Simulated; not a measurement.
# Zr2AlN3: the cost of one run

Computed with an electronic-structure code (DFT PBE, scalar-relativistic, plane waves, PAW, unless a step's input says otherwise).

### 1 The starting structure

Symmetry: P6/mmm, No. 191, hexagonal system. The conventional cell has a = 5.504 Å, b = 5.504 Å, c = 3.041 Å, α = 90.00°, β = 90.00°, γ = 120.00°. Around Zr (site symmetry -6m2) lie 6 N at 2.20 Å. Al (site symmetry 6/mmm) is surrounded by 2 Al at 3.04 Å and 12 N at 3.14 Å and 6 Zr at 3.18 Å. 

Structure file:

```cif
data_structure
_symmetry_space_group_name_H-M 'P6/mmm'
_symmetry_Int_Tables_number 191
_cell_length_a 5.5039
_cell_length_b 5.5039
_cell_length_c 3.0407
_cell_angle_alpha 90.000
_cell_angle_beta 90.000
_cell_angle_gamma 120.000
_cell_volume 79.77
loop_
_atom_site_label
_atom_site_type_symbol
_atom_site_symmetry_multiplicity
_atom_site_Wyckoff_symbol
_atom_site_fract_x
_atom_site_fract_y
_atom_site_fract_z
_atom_site_occupancy
Zr1 Zr 2 c 0.33333 0.66667 0.00000 1
Al1 Al 1 a 0.00000 0.00000 0.00000 1
N1 N 3 g 0.50000 0.00000 0.50000 1
```

The cell is invented: species swapped into a database cell of YB2Ru3 (P6/mmm, No. 191), with Al on the Y sites, Zr on the B sites and N on the Ru sites. Lengths come from tabulated atomic sizes and are only a guess.

### 2 A first look at the guess

Input file input.yaml:

```yaml
crystal:
  lattice:
    - [5.50394816, 0.0, 0.0]
    - [-2.75197408, 4.76655893, 0.0]
    - [0.0, 0.0, 3.04067687]
  atoms:
    - { symbol: Zr, position: [0.33333333, 0.66666667, 0.0] }
    - { symbol: Zr, position: [0.66666667, 0.33333333, 0.0] }
    - { symbol: Al, position: [0.0, 0.0, 0.0] }
    - { symbol: "N", position: [0.5, 0.0, 0.5] }
    - { symbol: "N", position: [0.5, 0.5, 0.5] }
    - { symbol: "N", position: [0.0, 0.5, 0.5] }
basis:
  ecutwfc: 420
kpoints:
  mp_grid: { grid: [6, 6, 6] }
hamiltonian:
  xc: pbe
scf:
  occupations: { method: gaussian, width: 0.1 }
  lower_state_search: "off"
output:
  forces: true
  stress: true
  eigenvalues: true
```

Command:

```
> dft run input.yaml --threads 1 --pin off --max-ram 2560MiB --backend cpu --events-out ev --progress --plain --runs-dir out
```

What time and memory should one allow on 1 thread of Intel Xeon at 2.50GHz (Skylake/Cascade Lake), shared host?

About 8.4 s, with a peak of 0.39 GiB.
